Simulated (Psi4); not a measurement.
# B2PLYP/6-31G(d) (density fitting for correlation, spherical functions) run of C2H5AlO (SMILES [CH3][Al]1[CH2][O]1)

What is the energy change on altering one bond length of C2H5AlO at B2PLYP/6-31G* (density fitting for correlation, spherical functions)? 

The calculation is run with Psi4 1.11.

3 further runs of the same task are left out: 3 set aside as unsound or not needed.

**1. The molecule**

The species is C2H5AlO (9 atoms), meant as a singlet with charge 0. As SMILES, `[CH3][Al]1[CH2][O]1`. The shape is that of a PBE0-D4/def2-TZVP optimisation.

Bond lengths: C1–Al2 1.934 Å, Al2–C3 1.883 Å, Al2–O4 1.707 Å, C3–O4 1.488 Å, C1–H5 1.093 Å, C1–H6 1.091 Å, C1–H7 1.094 Å, C3–H8 1.091 Å, C3–H9 1.091 Å. Some angles: C1–Al2–C3 171.7°, C1–Al2–O4 139.6°, C3–Al2–O4 48.7°, Al2–C3–O4 59.5°, Al2–O4–C3 71.8°, Al2–C1–H5 110.3°, Al2–C1–H6 112.2°, Al2–C1–H7 110.1°, Al2–C3–H8 123.8°, Al2–C3–H9 123.8°.

**2. The energy at B2PLYP/6-31G(d) (density fitting for correlation, spherical functions)**

File c2h5alo.in:

```
memory 2200 MB

molecule {
  0 1
  C     -0.670900     1.320200    -1.081500
  Al     0.051300    -0.076700     0.044200
  C      0.678700    -1.280200     1.349300
  O      0.789300    -1.609500    -0.097900
  H      0.039700     1.575000    -1.872100
  H     -0.900200     2.226000    -0.517500
  H     -1.591200     0.976800    -1.562100
  H      0.038500    -1.980500     1.887700
  H      1.653200    -1.197400     1.832800
  symmetry c1
  no_reorient
  no_com
}

set {
  puream               true
  e_convergence        1e-09
  d_convergence        1e-08
  scf_type             pk
  dft_radial_points    99
  dft_spherical_points 590
  num_frozen_docc      8
}

energy("b2plyp/6-31G*")
```

Started as:

```console
$ psi4 c2h5alo.in c2h5alo.out -n 1
```

c2h5alo.out:

```text
[...]
  Running in c1 symmetry.
[...]
  Nuclear repulsion =  145.500629802387095
[...]
  Multiplicity = 1
[...]
  Nalpha       = 19
  Nbeta        = 19
[...]
    Number of basis functions: 70
[...]
   @RKS iter   1:  -396.06897143382344   -6.00826e-01   1.10144e-02 ADIIS/DIIS
[...]
   @RKS iter  12:  -396.37136449808730   -2.33058e-12   3.11085e-09 DIIS
[...]
    Orbital Energies [Eh]
    ---------------------
    Doubly Occupied:
       1A    -57.044994     2A    -19.688292     3A    -10.627166
       4A    -10.614483     5A     -4.443012     6A     -2.899296
       7A     -2.895479     8A     -2.893374     9A     -1.080722
      10A     -0.804707    11A     -0.706299    12A     -0.487999
      13A     -0.482412    14A     -0.480445    15A     -0.480102
      16A     -0.434289    17A     -0.377383    18A     -0.317082
      19A     -0.261510
[...]
  @RKS Final Energy:  -396.37136449808730
   => Energetics <=
    Nuclear Repulsion Energy =            145.5006298023870954
    One-Electron Energy =                -835.9712642389104076
    Two-Electron Energy =                 313.2440880104014695
    DFT Exchange-Correlation Energy =     -19.1448180719654246
    Empirical Dispersion Energy =           0.0000000000000000
    VV10 Nonlocal Energy =                  0.0000000000000000
    Total Energy =                       -396.3713644980873028
[...]
 Multipole Moments:
 ------------------------------------------------------------------------------------
     Multipole            Electronic (a.u.)      Nuclear  (a.u.)        Total (a.u.)
 ------------------------------------------------------------------------------------
 L = 1.  Multiply by 2.5417464519 to convert [e a0] to [Debye]
 Dipole X            :        -12.4314428           11.8449923           -0.5864504
 Dipole Y            :         23.9427583          -22.7394524            1.2033059
 Dipole Z            :         -2.2491279            2.2053104           -0.0438175
 Magnitude           :                                                    1.3393241
[...]
```

Wall time 24 s (1 thread of AMD EPYC 7R43 (Zen 3), shared host); peak memory 1.1 GiB.

**3. The distorted shape at the same level**

File run.py:

```python
import psi4

psi4.set_memory('2200 MB')
psi4.set_num_threads(1)
psi4.core.set_output_file('run.log', False)

geom = psi4.geometry("""
0 1
C     -0.556249     0.867297    -1.363502
Al     0.165951    -0.529603    -0.237802
C      0.793351    -1.733103     1.067298
O      0.903951    -2.062403    -0.379902
H      0.154351     1.122097    -2.154102
H     -0.900200     2.226000    -0.517500
H     -1.476549     0.523897    -1.844102
H      0.153151    -2.433403     1.605698
H      1.767851    -1.650303     1.550798
units angstrom
symmetry c1
no_reorient
no_com
""")

options = {'basis': '6-31G*', 'puream': True, 'e_convergence': 1e-09, 'd_convergence': 1e-08, 'scf_type': 'pk', 'dft_radial_points': 99, 'dft_spherical_points': 590, 'num_frozen_docc': 8}
psi4.set_options(options)

energy_value = psi4.energy('b2plyp')
print(f'total energy {energy_value:.8f} hartree = {energy_value * 27.211386:.5f} eV')
```

Started as:

```console
$ python run.py
```

run.log:

```text
[...]
  Running in c1 symmetry.
[...]
  Nuclear repulsion =  143.873077679218937
[...]
  Multiplicity = 1
[...]
  Nalpha       = 19
  Nbeta        = 19
[...]
    Number of basis functions: 70
[...]
   @RKS iter   1:  -395.96447762718134   -7.01497e-01   1.10934e-02 DIIS/ADIIS
[...]
   @RKS iter  12:  -396.29181080471346   -7.16227e-12   5.19572e-09 DIIS
[...]
    Orbital Energies [Eh]
    ---------------------
    Doubly Occupied:
       1A    -57.050845     2A    -19.691331     3A    -10.660683
       4A    -10.628726     5A     -4.448296     6A     -2.904683
       7A     -2.900703     8A     -2.898794     9A     -1.083526
      10A     -0.784140    11A     -0.708081    12A     -0.492923
      13A     -0.487328    14A     -0.483332    15A     -0.438832
      16A     -0.411693    17A     -0.367035    18A     -0.319692
      19A     -0.263624
[...]
  @RKS Final Energy:  -396.29181080471346
   => Energetics <=
    Nuclear Repulsion Energy =            143.8730776792189374
    One-Electron Energy =                -832.5906267251314148
    Two-Electron Energy =                 311.5070646472241265
    DFT Exchange-Correlation Energy =     -19.0813264060250631
    Empirical Dispersion Energy =           0.0000000000000000
    VV10 Nonlocal Energy =                  0.0000000000000000
    Total Energy =                       -396.2918108047134638
[...]
 Multipole Moments:
 ------------------------------------------------------------------------------------
     Multipole            Electronic (a.u.)      Nuclear  (a.u.)        Total (a.u.)
 ------------------------------------------------------------------------------------
 L = 1.  Multiply by 2.5417464519 to convert [e a0] to [Debye]
 Dipole X            :        -20.4008247           19.8613750           -0.5394498
 Dipole Y            :         55.4365052          -54.4063698            1.0301354
 Dipole Z            :         17.3772153          -17.5122318           -0.1350166
 Magnitude           :                                                    1.1706470
[...]
```

The script printed:

```text
total energy -396.46090616 hartree = -10788.25075 eV
```

Wall time 19 s (1 thread of AMD EPYC 7R43 (Zen 3), shared host); peak memory 1.1 GiB.

**4. Results**

Level: B2PLYP/6-31G* (density fitting for correlation, spherical functions), 8 core orbitals frozen.

```
                                                         quantity          value
                                        first shape: total energy  -396.53697 Eh
                   first shape: HOMO energy (SCF part's orbitals)       -7.12 eV
                   first shape: LUMO energy (SCF part's orbitals)        0.66 eV
                 first shape: HOMO–LUMO gap (SCF part's orbitals)        7.78 eV
                                    distorted shape: total energy  -396.46091 Eh
               distorted shape: HOMO energy (SCF part's orbitals)       -7.17 eV
               distorted shape: LUMO energy (SCF part's orbitals)        0.22 eV
             distorted shape: HOMO–LUMO gap (SCF part's orbitals)        7.40 eV
energy change with the C1–H6 bond stretched from 1.091 to 1.637 Å       2.070 eV
```

**Reading.** With the C1–H6 bond stretched from 1.091 to 1.637 Å the energy rises by 2.07 eV (200 kJ/mol). The first shape isn't relaxed at this level, so the change isn't measured from a minimum.
